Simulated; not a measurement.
This script for a geometry optimisation of C₂H₆Sn, SMILES [CH2]1[CH2][SnH2]1 with the Python package of the program (0.2.0) holds a mistake.

The script, `c2h6sn.py`:
```python
"""Geometry optimisation of C2H6Sn."""

import itertools
import logging
import sys
import warnings

import dft as az
from ase.data import atomic_numbers, covalent_radii
import numpy as np

logging.basicConfig(stream=sys.stdout, format="%(levelname)s:%(name)s:%(message)s")
log = logging.getLogger("calc")
log.setLevel(logging.INFO)

config = {
    "basis": "def2-SVP",
    "functional": "pbe",
    "kgrid": (2, 2, 2),
}

warnings.simplefilter("ignore", az.DeckWarning)

molecule = (
    az.Crystal.molecule()
    .atom("C", (-0.6452, 0.3197, -0.7506))
    .atom("C", (0.692, 0.5179, -0.3171))
    .atom("Sn", (-0.3578, -0.9199, 0.9389))
    .atom("H", (-0.729, -0.1626, -1.7312))
    .atom("H", (-1.3381, 1.235, -0.5686))
    .atom("H", (1.4446, 0.0968, -1.0092))
    .atom("H", (0.9344, 1.4989, 0.173))
    .atom("H", (0.4892, -2.4471, 0.6588))
    .atom("H", (-0.4015, -0.185, 2.5888))
)

calculation = molecule.calculation()
calculation = calculation.basis(gaussian=config["basis"])
calculation = calculation.functional(config["functional"])
calculation = calculation.kpoints(*config["kgrid"])
symbols = [site.symbol for site in molecule.cartesian_sites]
start = np.array([site.position_ang for site in molecule.cartesian_sites], dtype=float)
def progress(event):
    if event["event"] == "relax_step":
        row = event["data"]
        log.info(f"step {row['step']:3d}  E = {row['lagrangian_ev']:.6f} eV  largest force component {row['allowed_force_max_ev_ang']:.4f} eV/A")


data = calculation.relax(force_tolerance=0.02, max_steps=30).session().plan().execute(on_event=progress).report
end = np.array(data["positions_ang"])

for key in ("converged", "free_energy_ev", "reference_energy_ev", "n_frozen", "n_occupied", "n_virtual"):
    log.info(f"{key:22s} {data[key]}")

# pairs closer than 1.2 times the sum of covalent radii, before or after
radius = [covalent_radii[atomic_numbers[s]] for s in symbols]
span = lambda where, i, j: np.linalg.norm(where[i] - where[j])
bonded = [(i, j) for i, j in itertools.combinations(range(len(symbols)), 2) if min(span(start, i, j), span(end, i, j)) < 1.2 * (radius[i] + radius[j])]
log.info("pair        before    after (A)")
for i, j in bonded:
    print(f"{symbols[i]}{i}-{symbols[j]}{j}".ljust(10), f"{span(start, i, j):8.4f} {span(end, i, j):8.4f}")

charges = data["charge_distribution"]
dipole = np.array(charges["dipole_moment_e_ang"]) * 4.803205
log.info("dipole (D): {:.3f} {:.3f} {:.3f}, length {:.3f}".format(*dipole, np.linalg.norm(dipole)))
log.info("atom  Mulliken   Lowdin")
for symbol, m, l in zip(symbols, charges["mulliken_charges_e"], charges["lowdin_charges_e"]):
    log.info(f"{symbol:4s} {m:9.3f} {l:8.3f}")
```

`python c2h6sn.py` gives:
```text
Traceback (most recent call last):
  File "c2h6sn.py", line 49, in <module>
    data = calculation.relax(force_tolerance=0.02, max_steps=30).session().plan().execute(on_event=progress).report
           ~~~~~~~~~~~~~~~~~~~~~~~~~~~~~~~~~~~~~~~~~~~~~~~~~~~~~~~~~~~~~^^
  ...
dft.RefusalError: invalid value for `basis.gaussian`: such a run doesn't read kpoints; remove what it names
```
(Library frames cut from the traceback.)

Why does it end like this?

The fault: a molecule in a Gaussian basis takes no k-points. The cap on steps that the faulty run carried goes too. The correction:

```diff
--- before
+++ after
@@ -18,3 +18,2 @@
     "functional": "pbe",
-    "kgrid": (2, 2, 2),
 }
@@ -39,3 +38,2 @@
 calculation = calculation.functional(config["functional"])
-calculation = calculation.kpoints(*config["kgrid"])
 symbols = [site.symbol for site in molecule.cartesian_sites]
@@ -48,3 +46,3 @@
 
-data = calculation.relax(force_tolerance=0.02, max_steps=30).session().plan().execute(on_event=progress).report
+data = calculation.relax(force_tolerance=0.02).session().plan().execute(on_event=progress).report
 end = np.array(data["positions_ang"])
```

After the fix:

```console
$ python c2h6sn.py
INFO:calc:step   1  E = -7995.847845 eV  largest force component 2.8079 eV/A
INFO:calc:step   2  E = -7996.177946 eV  largest force component 1.2430 eV/A
INFO:calc:step   3  E = -7996.297164 eV  largest force component 0.5281 eV/A
INFO:calc:step   4  E = -7996.479192 eV  largest force component 1.4857 eV/A
INFO:calc:step   5  E = -7996.600405 eV  largest force component 2.4071 eV/A
INFO:calc:step   6  E = -7996.566336 eV  largest force component 3.1626 eV/A
INFO:calc:step   7  E = -7996.799530 eV  largest force component 0.2998 eV/A
INFO:calc:step   8  E = -7996.787579 eV  largest force component 0.2172 eV/A
INFO:calc:step   9  E = -7996.813033 eV  largest force component 0.0833 eV/A
INFO:calc:step  10  E = -7996.814040 eV  largest force component 0.0251 eV/A
INFO:calc:step  11  E = -7996.814109 eV  largest force component 0.0035 eV/A
INFO:calc:converged              True
INFO:calc:free_energy_ev         -7996.814144779732
INFO:calc:reference_energy_ev    -7996.814144779732
INFO:calc:n_frozen               0
INFO:calc:n_occupied             [20, 20]
INFO:calc:n_virtual              [64, 64]
INFO:calc:pair        before    after (A)
C0-C1        1.4196   1.3796
C0-Sn2       2.1151   2.4996
C0-H3        1.0960   1.1020
C0-H4        1.1623   1.1021
C1-Sn2       2.1787   2.7245
C1-H5        1.1058   1.1003
C1-H6        1.1231   1.1002
Sn2-H7       1.7687   1.7877
Sn2-H8       1.8067   1.7879
INFO:calc:dipole (D): 0.013 1.232 -1.495, length 1.937
INFO:calc:atom  Mulliken   Lowdin
INFO:calc:C       -0.150   -0.027
INFO:calc:C       -0.096    0.040
INFO:calc:Sn       0.112    0.050
INFO:calc:H        0.092    0.035
INFO:calc:H        0.092    0.036
INFO:calc:H        0.087    0.029
INFO:calc:H        0.087    0.029
INFO:calc:H       -0.112   -0.095
INFO:calc:H       -0.112   -0.096
```

Caveats:
- Total energies depend on the basis set; only differences at equal settings carry meaning.
- The end point is the stationary point reached from this start; no frequency run checks that it is a minimum, and the basis set is modest.
- def2 sets replace the cores of elements past krypton by effective core potentials.
- The Löwdin charges here are taken after orthogonalising the functions within each atom; they differ from plain Löwdin charges, and their signs can be unphysical.
- The bonding changed during the relaxation, so the end is another isomer than the start names.
- Run time: 32 s on 1 thread of Arm Neoverse V1, with other jobs on the host, peak memory 0.18 GiB.
